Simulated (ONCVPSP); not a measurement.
# An ONCV potential for germanium, from input to tests

Task: generate the file, and judge it by its errors in other configurations, its logarithmic derivatives, its ghosts and its cutoff.

The numbers are computed with ONCVPSP 4.0.1.1 (patched build) (LDA (Perdew-Wang 92), scalar-relativistic, spin-unpolarised reference atom).

## Step 1: The design

The settings as typed:

```json
{"element": "germanium (Ge, Z = 32)", "type": "optimised norm-conserving Vanderbilt (ONCV)", "frozen core": "[Ne]", "valence charge": "22", "reference configuration": "3s2 3p6 3d10 4s2 (charge +2)", "partial waves": "3s+4s: rc 0.90 bohr, ncon 5, nbas 9, qcut 12.8 1/bohr, 2 projectors; 3p: rc 0.60 bohr, ncon 5, nbas 9, qcut 11.7 1/bohr, 1 projector; 3d: rc 1.05 bohr, ncon 4, nbas 9, qcut 17.6 1/bohr, 2 projectors, debl 0.4 Ha", "local potential": "polynomial inside 0.40 bohr (lpopt 3, dvloc0 6 Ha)", "core correction": "polynomial model core, fcfact 0.4"}
```

The outer shells as boxes (Hund's rule for the drawing; the calculation is spin-unpolarised):

```
[Ne] core
3s [↑↓]
3p [↑↓][↑↓][↑↓]
3d [↑↓][↑↓][↑↓][↑↓][↑↓]
4s [↑↓]
```

An earlier all-electron run gives the scale for the radii.

All-electron outer shells of the reference configuration (LDA (PZ), scalar-relativistic, ld1.x):

```tsv
shell	level (eV)	outermost node (bohr)	outermost maximum (bohr)
2p	-1218.20	–	0.14
3s	-187.80	0.26	0.54
3p	-135.45	0.23	0.54
3d	-49.54	–	0.50
4s	-29.63	0.77	1.66
4p	-20.12	0.82	1.96
```

## Step 2: Generation

Ge.dat

```
# ATOM AND REFERENCE CONFIGURATION
# atsym  z   nc   nv     iexc    psfile
  Ge 32.00    3    4  -001012      upf
#
#   n    l    f
    1    0    2.00
    2    0    2.00
    2    1    6.00
    3    0    2.00
    3    1    6.00
    3    2   10.00
    4    0    2.00
#
# PSEUDOPOTENTIAL AND OPTIMIZATION
# lmax
    2
#
#   l,   rc,      ep,       ncon, nbas, qcut
    0    0.90    0.00    5    9   12.80
    1    0.60    0.00    5    9   11.70
    2    1.05    0.00    4    9   17.60
#
# LOCAL POTENTIAL
# lloc, lpopt,  rc(5),   dvloc0
    4    3    0.40    6.00
#
# VANDERBILT-KLEINMAN-BYLANDER PROJECTORs
# l, nproj, debl
    0    2    3.30
    1    1    2.50
    2    2    0.40
#
# MODEL CORE CHARGE
# icmod, fcfact, rcfact
    1    0.40    0.00
#
# LOG DERIVATIVE ANALYSIS
# epsh1, epsh2, depsh
   -8.00    5.00    0.04
#
# OUTPUT GRID
# rlmax, drl
    6.00    0.01
#
# TEST CONFIGURATIONS
# ncnf
    4
# nvcnf
#   n    l    f
    5
    3    0    2.00
    3    1    6.00
    3    2   10.00
    4    0    2.00
    4    1    2.00
#
    5
    3    0    2.00
    3    1    6.00
    3    2   10.00
    4    0    2.00
    4    1    1.00
#
    4
    3    0    2.00
    3    1    6.00
    3    2   10.00
    4    0    1.00
#
    5
    3    0    2.00
    3    1    6.00
    3    2   10.00
    4    0    1.00
    4    1    2.00
#
```

Launch:

```
$ oncvpsp.x < Ge.dat > Ge.out
```

What the program wrote to Ge.out (without the consistency checks and plot data):

```text
ONCVPSP  (Optimized Norm-Conservinng Vanderbilt PSeudopotential)
scalar-relativistic version 4.0.1.1, modified

#   n    l    f        energy (Ha)
    1    0    2.00    -4.0282842E+02
    2    0    2.00    -5.1065085E+01
    2    1    6.00    -4.4767775E+01
    3    0    2.00    -6.9019210E+00
    3    1    6.00    -4.9778566E+00
    3    2   10.00    -1.8208831E+00
    4    0    2.00    -1.0889422E+00

Reference configufation results
  iterations    22
  all-electron total energy (Ha)   -2.09504172D+03

Begin loop to  construct optimized pseudo wave functions
and semi-local pseudopoentials for all angular momenta

Calculating optimized projector #   1

 for l=   0

    Fraction of norm inside rc  0.880433
    Optimizing pswf for qcut=  12.80 a_B^-1,  ecut=  81.87 Ha
    Residual kinetic energy error=  2.07D-04 Ha

    Energy error per electron        Cutoff
         Ha          eV             Ha
         0.01000     0.27211       58.73
         0.00100     0.02721       72.42
         0.00010     0.00272      121.70
         0.00001     0.00027      278.00

Calculating optimized projector #   2

 for l=   0

    Fraction of norm inside rc  0.047089
    Optimizing pswf for qcut=  12.80 a_B^-1,  ecut=  81.87 Ha
    Residual kinetic energy error=  6.16D-05 Ha

    Energy error per electron        Cutoff
         Ha          eV             Ha
         0.01000     0.27211       47.38
         0.00100     0.02721       65.43
         0.00010     0.00272       78.60
         0.00001     0.00027      153.18

Calculating optimized projector #   1

 for l=   1

    Fraction of norm inside rc  0.474498
    Optimizing pswf for qcut=  11.70 a_B^-1,  ecut=  68.43 Ha
    Residual kinetic energy error=  8.97D-03 Ha

    Energy error per electron        Cutoff
         Ha          eV             Ha
         0.01000     0.27211       52.41
         0.00100     0.02721      348.89
         0.00010     0.00272      663.97
         0.00001     0.00027      752.41

WARNING wellstate: negative energy specified for n= 4 l=  2
WARNING scattering state with energy  0.25000000
WARNING will be used for the first projector

   Wellstate for l =  2  n =  5
     eigenvalue =   0.2500
     asymptotic potential =   0.7500
     half-point radius =  5.4289

Calculating optimized projector #   1

 for l=   2

    Fraction of norm inside rc  0.828800
    Optimizing pswf for qcut=  17.58 a_B^-1,  ecut= 154.53 Ha
    Residual kinetic energy error=  3.76D-08 Ha

    Energy error per electron        Cutoff
         Ha          eV             Ha
         0.01000     0.27211       92.42
         0.00100     0.02721      109.11
         0.00010     0.00272      122.57
         0.00001     0.00027      134.02

Calculating optimized projector #   2

 for l=   2

    Fraction of norm inside rc  0.023030
    Optimizing pswf for qcut=  17.58 a_B^-1,  ecut= 154.53 Ha
    Residual kinetic energy error=  9.94D-09 Ha

    Energy error per electron        Cutoff
         Ha          eV             Ha
         0.01000     0.27211       69.28
         0.00100     0.02721       92.23
         0.00010     0.00272      110.37
         0.00001     0.00027      124.98

Construct Vanderbilt / Kleinmman-Bylander projectors

B matrix Hermiticity error, ll=   0
   1   2    1.1837E-03

  Orthonormal projector coefficients  4.6636E+01  5.8129E+00

B matrix Hermiticity error, ll=   2
   1   2   -1.9242E-04

  Orthonormal projector coefficients -8.6156E+00 -7.4476E+00

Model core correction analysis
  based on d2Exc/dn_idn_j

d2excae - all-electron derivatives

   -4.380441D-02   -4.128195D-02   -3.367823D-02   -2.646364D-03
   -4.128203D-02   -3.992720D-02   -3.265883D-02   -2.561841D-03
   -3.367844D-02   -3.265897D-02   -3.026855D-02   -2.287242D-03
   -2.646401D-03   -2.561873D-03   -2.287265D-03   -3.012801D-04

d2excps - pseudofunction derivatives with no core correction

   -4.612358D-02   -4.391467D-02   -3.838435D-02   -3.039298D-03
   -4.391477D-02   -4.230480D-02   -3.732625D-02   -2.896224D-03
   -3.838453D-02   -3.732637D-02   -3.330741D-02   -2.591832D-03
   -3.039365D-03   -2.896265D-03   -2.591861D-03   -3.502984D-04

rms 2nd derivative error    2.769403E-03

Polynomial model core charge

d2excps - pseudofunction derivatives with core correction

   -4.146696D-02   -4.029325D-02   -3.590134D-02   -2.537115D-03
   -4.029328D-02   -3.928434D-02   -3.514542D-02   -2.511976D-03
   -3.590145D-02   -3.514551D-02   -3.163708D-02   -2.334309D-03
   -2.537143D-03   -2.512004D-03   -2.334332D-03   -2.955475D-04

rms 2nd derivative error    1.413955E-03

Pseudoatom total energy -289.853634

Diagnostic tests using Vanderbilt-Kleinman-Bylander pseudopotentials
  1 or more projectors used as specified by nproj input data

   l    rcore       rmatch      e in        delta e   norm test  slope test

   0   0.9034803   0.9309119  -6.9019210  -0.0000099   1.0002928   1.0003003
   0   0.9034803   0.9309119  -1.0889422   0.0000343   1.0001220   1.0001053

   1   0.6015282   0.6197919  -4.9778566  -0.0001985   1.0000004   1.0001605

   2   1.0555193   1.0875672  -1.8208831  -0.0000189   1.0002062   1.0002321
   2   1.0555193   1.0875672   0.2500000   0.0000048   1.0004248   1.0004248

 Testing for bound ghosts
   n   l    E NL Schr. Eq   E Basis Diag.   E Cutoff

   1   0       -6.901931       -6.901903    428.41
   2   0       -1.088908       -0.777560    428.41

   2   1       -4.978055       -4.955936    833.18

   3   2       -1.820902       -1.819640    398.20

 Testing for highly-localized positive-energy ghosts
       l    <radius>/rc     E Basis Diag.   E Cutoff

       0        0.894530       21.291819    428.41  WARNING - GHOST(+)

Test configuration 0

   n   l     f        eae           eps        diff
   1   0  2.0000 -402.82842097
   2   0  2.0000  -51.06508515
   2   1  6.0000  -44.76777488
   3   0  2.0000   -6.90192104   -6.90193091   -9.87D-06
   3   1  6.0000   -4.97785661   -4.97805513   -1.99D-04
   3   2 10.0000   -1.82088312   -1.82090198   -1.89D-05
   4   0  2.0000   -1.08894223   -1.08890794    3.43D-05

    Total energies and differences
      AE_ref= -2.09504172D+03  AE_tst= -2.09504172D+03  dif=  0.00D+00
      PS_ref= -2.89853634D+02  PS_tst= -2.89853634D+02  dif= -1.14D-13
      PSP excitation error=  1.14D-13

Test configuration 1

   n   l     f        eae           eps        diff
   1   0  2.0000 -402.08006791
   2   0  2.0000  -50.32627815
   2   1  6.0000  -44.02771123
   3   0  2.0000   -6.16429471   -6.16192289    2.37D-03
   3   1  6.0000   -4.24034169   -4.23829813    2.04D-03
   3   2 10.0000   -1.08628908   -1.08385114    2.44D-03
   4   0  2.0000   -0.43899520   -0.43780119    1.19D-03
   4   1  2.0000   -0.14871438   -0.14919730   -4.83D-04

    Total energies and differences
      AE_ref= -2.09504172D+03  AE_tst= -2.09589946D+03  dif= -8.58D-01
      PS_ref= -2.89853634D+02  PS_tst= -2.90714135D+02  dif= -8.61D-01
      PSP excitation error=  2.76D-03

Test configuration 2

   n   l     f        eae           eps        diff
   1   0  2.0000 -402.41701054
   2   0  2.0000  -50.66024650
   2   1  6.0000  -44.36208384
   3   0  2.0000   -6.49803710   -6.49665693    1.38D-03
   3   1  6.0000   -4.57407500   -4.57298105    1.09D-03
   3   2 10.0000   -1.41913436   -1.41771932    1.42D-03
   4   0  2.0000   -0.74021131   -0.73954488    6.66D-04
   4   1  1.0000   -0.42146137   -0.42273905   -1.28D-03

    Total energies and differences
      AE_ref= -2.09504172D+03  AE_tst= -2.09561905D+03  dif= -5.77D-01
      PS_ref= -2.89853634D+02  PS_tst= -2.90432822D+02  dif= -5.79D-01
      PSP excitation error=  1.86D-03

Test configuration 3

   n   l     f        eae           eps        diff
   1   0  2.0000 -403.35892087
   2   0  2.0000  -51.58296644
   2   1  6.0000  -45.28677520
   3   0  2.0000   -7.41979906   -7.41994542   -1.46D-04
   3   1  6.0000   -5.49515852   -5.49537324   -2.15D-04
   3   2 10.0000   -2.33293259   -2.33337366   -4.41D-04
   4   0  1.0000   -1.50292907   -1.50286170    6.74D-05

    Total energies and differences
      AE_ref= -2.09504172D+03  AE_tst= -2.09374760D+03  dif=  1.29D+00
      PS_ref= -2.89853634D+02  PS_tst= -2.88559416D+02  dif=  1.29D+00
      PSP excitation error= -9.17D-05

Test configuration 4

   n   l     f        eae           eps        diff
   1   0  2.0000 -402.48252724
   2   0  2.0000  -50.72345673
   2   1  6.0000  -44.42519182
   3   0  2.0000   -6.56306034   -6.56032457    2.74D-03
   3   1  6.0000   -4.63885205   -4.63643005    2.42D-03
   3   2 10.0000   -1.48214712   -1.47958757    2.56D-03
   4   0  1.0000   -0.77633679   -0.77505279    1.28D-03
   4   1  2.0000   -0.44986798   -0.45081885   -9.51D-04

    Total energies and differences
      AE_ref= -2.09504172D+03  AE_tst= -2.09529644D+03  dif= -2.55D-01
      PS_ref= -2.89853634D+02  PS_tst= -2.90112276D+02  dif= -2.59D-01
      PSP excitation error=  3.93D-03
```

Run time: 5.5 s. Hardware: 1 thread of Neoverse-N1, shared host.

The projector energies used in the d channel were -1.821, 0.250 Ha; the program set a typed value aside.

Partial waves on a coarse radial grid (AE all-electron, PS pseudo):

```tsv
r (bohr)	3d AE	3d PS	3s AE	3s PS
0.053	0.0391	0.0067	0.1262	0.1098
0.105	0.1849	0.0487	-0.5926	0.2281
0.158	0.3984	0.1517	-0.7436	0.3676
0.210	0.6155	0.3156	-0.4367	0.5255
0.262	0.8055	0.5263	0.0490	0.6997
0.315	0.9557	0.7582	0.5383	0.8821
0.368	1.0598	0.9714	0.9305	1.0529
0.420	1.1215	1.1340	1.1961	1.1940
0.473	1.1497	1.2353	1.3510	1.2983
0.525	1.1509	1.2705	1.4106	1.3543
0.578	1.1325	1.2530	1.4019	1.3625
0.630	1.1005	1.2001	1.3459	1.3254
0.683	1.0584	1.1281	1.2586	1.2510
0.735	1.0111	1.0532	1.1563	1.1543
0.788	0.9595	0.9806	1.0448	1.0444
0.840	0.9073	0.9160	0.9351	0.9348
0.893	0.8538	0.8564	0.8271	0.8269
0.945	0.8021	0.8025	0.7278	0.7276
0.998	0.7507	0.7506	0.6348	0.6346
1.050	0.7021	0.7020	0.5521	0.5519
1.102	0.6556	0.6554	0.4781	0.4779
1.155	0.6104	0.6103	0.4112	0.4111
1.208	0.5676	0.5675	0.3525	0.3524
1.260	0.5280	0.5279	0.3022	0.3021
1.313	0.4900	0.4899	0.2576	0.2575
1.365	0.4550	0.4549	0.2198	0.2197
```

Densities times 4π (e/bohr³); a dash where the program caps the true core:

```tsv
r (bohr)	pseudo valence	true core	model core
0.053	12.21	–	1054
0.158	38.6	–	784.8
0.262	92.81	290.1	266.3
0.368	134.4	37.4	37.4
0.473	129.3	4.398	4.398
0.578	90.52	0.5024	0.5024
0.683	53.21	0.05661	0.05661
0.788	29.56	0.006412	0.006412
0.893	16.62	0.000732	0.000732
0.998	9.647	8.506e-05	8.506e-05
1.102	5.839	1.018e-05	1.018e-05
1.208	3.662	1.189e-06	1.189e-06
1.313	2.426	1.756e-07	1.756e-07
```

## Step 3: Transferability, from the output's test configurations

The tests as a table, with energies relative to 3s2 3p6 3d10 4s2.

| valence configuration | charge | ΔE all-electron (eV) | error AE − PS (meV) |
| --- | --- | --- | --- |
| 3s2 3p6 3d10 4s2 4p2 | 0 | -23.340 | +75 |
| 3s2 3p6 3d10 4s2 4p1 | +1 | -15.710 | +51 |
| 3s2 3p6 3d10 4s1 | +3 | 35.215 | -2.5 |
| 3s2 3p6 3d10 4s1 4p2 | +1 | -6.931 | +107 |

## Step 4: Scattering by logarithmic derivatives

Taken from the files of the generation run. The phase is arctan(r·R′/R) of the radial function R, unwrapped, with energies in Ha. A pole is an energy at which the radial function vanishes at the test radius. The pseudo phase is shifted by a multiple of π to meet the all-electron one at the reference energy. Levels narrower than the energy grid can be missing from the poles. The last column is the largest difference on the grid between −0.5 and +0.5 Ha.

| channel | radius (bohr) | reference (Ha) | poles AE | poles PS | window around the reference with phases within 0.05 rad (Ha) | largest difference near zero (rad) |
| --- | --- | --- | --- | --- | --- | --- |
| s | 0.91 | -1.09 | -4.59 | -4.59 | the whole range | 0.000 |
| p | 0.61 | -4.98 | none | none | the whole range | 0.006 |
| d | 1.07 | -1.82 | -0.62 | -0.62 | the whole range | 0.000 |

Phases (rad) along the scan:

```tsv
E (Ha)	p AE	p PS	d AE	d PS
-7.96	-0.482	-0.488	1.222	1.222
-7.24	-0.623	-0.626	1.191	1.191
-6.52	-0.747	-0.748	1.151	1.151
-5.80	-0.854	-0.854	1.095	1.094
-5.08	-0.945	-0.945	1.010	1.010
-4.36	-1.023	-1.023	0.868	0.868
-3.64	-1.090	-1.091	0.583	0.583
-2.92	-1.148	-1.149	-0.071	-0.071
-2.20	-1.198	-1.200	-0.909	-0.909
-1.48	-1.241	-1.244	-1.336	-1.336
-0.76	-1.279	-1.283	-1.542	-1.542
-0.04	-1.313	-1.318	-1.674	-1.674
0.68	-1.343	-1.349	-1.782	-1.782
1.40	-1.370	-1.378	-1.891	-1.891
2.12	-1.395	-1.404	-2.023	-2.024
2.84	-1.417	-1.428	-2.212	-2.212
3.56	-1.438	-1.450	-2.513	-2.515
4.28	-1.457	-1.471	-2.993	-2.997
5.00	-1.474	-1.490	-3.543	-3.549
```

## Step 5: Plane-wave cutoff and ghosts

Read off the output, the cutoffs (Ha) at which the residual kinetic energy of the hardest occupied pseudo-wave falls to 1 and 0.1 mHa per electron: 349 Ha and 664 Ha.

The program's own ghost test: no bound ghost flagged; GHOST(+) flagged for s at 579.4 eV.

Cutoff (Ha) at which the first wave of each channel reaches a given error (Ha per electron):

```tsv
error	s	p	d
1.0e-02	58.7	52.4	92.4
3.2e-03	66.0	158.0	100.8
1.0e-03	72.4	348.9	109.1
3.2e-04	78.4	593.8	116.4
1.0e-04	121.7	664.0	122.6
3.2e-05	248.3	713.4	129.0
1.0e-05	278.0	752.4	134.0
```

## Step 6: Results

```
                                                quantity                               value
  cutoffs for 1 and 0.1 mHa per electron, occupied waves                   349 Ha and 664 Ha
                                            bound ghosts                          none found
                                          GHOST(+) flags                         s at 579 eV
                            largest test error (AE − PS)  +107 meV, for 3s2 3p6 3d10 4s1 4p2
largest phase difference near zero energy, channels read                           0.006 rad
 rms error of d²Exc/dn², without and with the model core                   2.77 and 1.41 mHa
                 projector energies reset by the program                 d: -1.821, 0.250 Ha
```

**Reading.** The worst unpolarised test, 3s2 3p6 3d10 4s1 4p2, is off by 107 meV on 6.9 eV; by total energies transferability rates as poor. By its cutoff, 349 Ha for the looser tolerance, it is very hard. At the looser tolerance the 3p wave is the slowest; 3d needs 109 Ha. It is free of bound ghosts as far as tested. Near zero energy the phases of the channels with partial waves agree within 0.006 rad. The program also flags highly localised states, GHOST(+) (s). All of this concerns the isolated atom, not yet a solid.
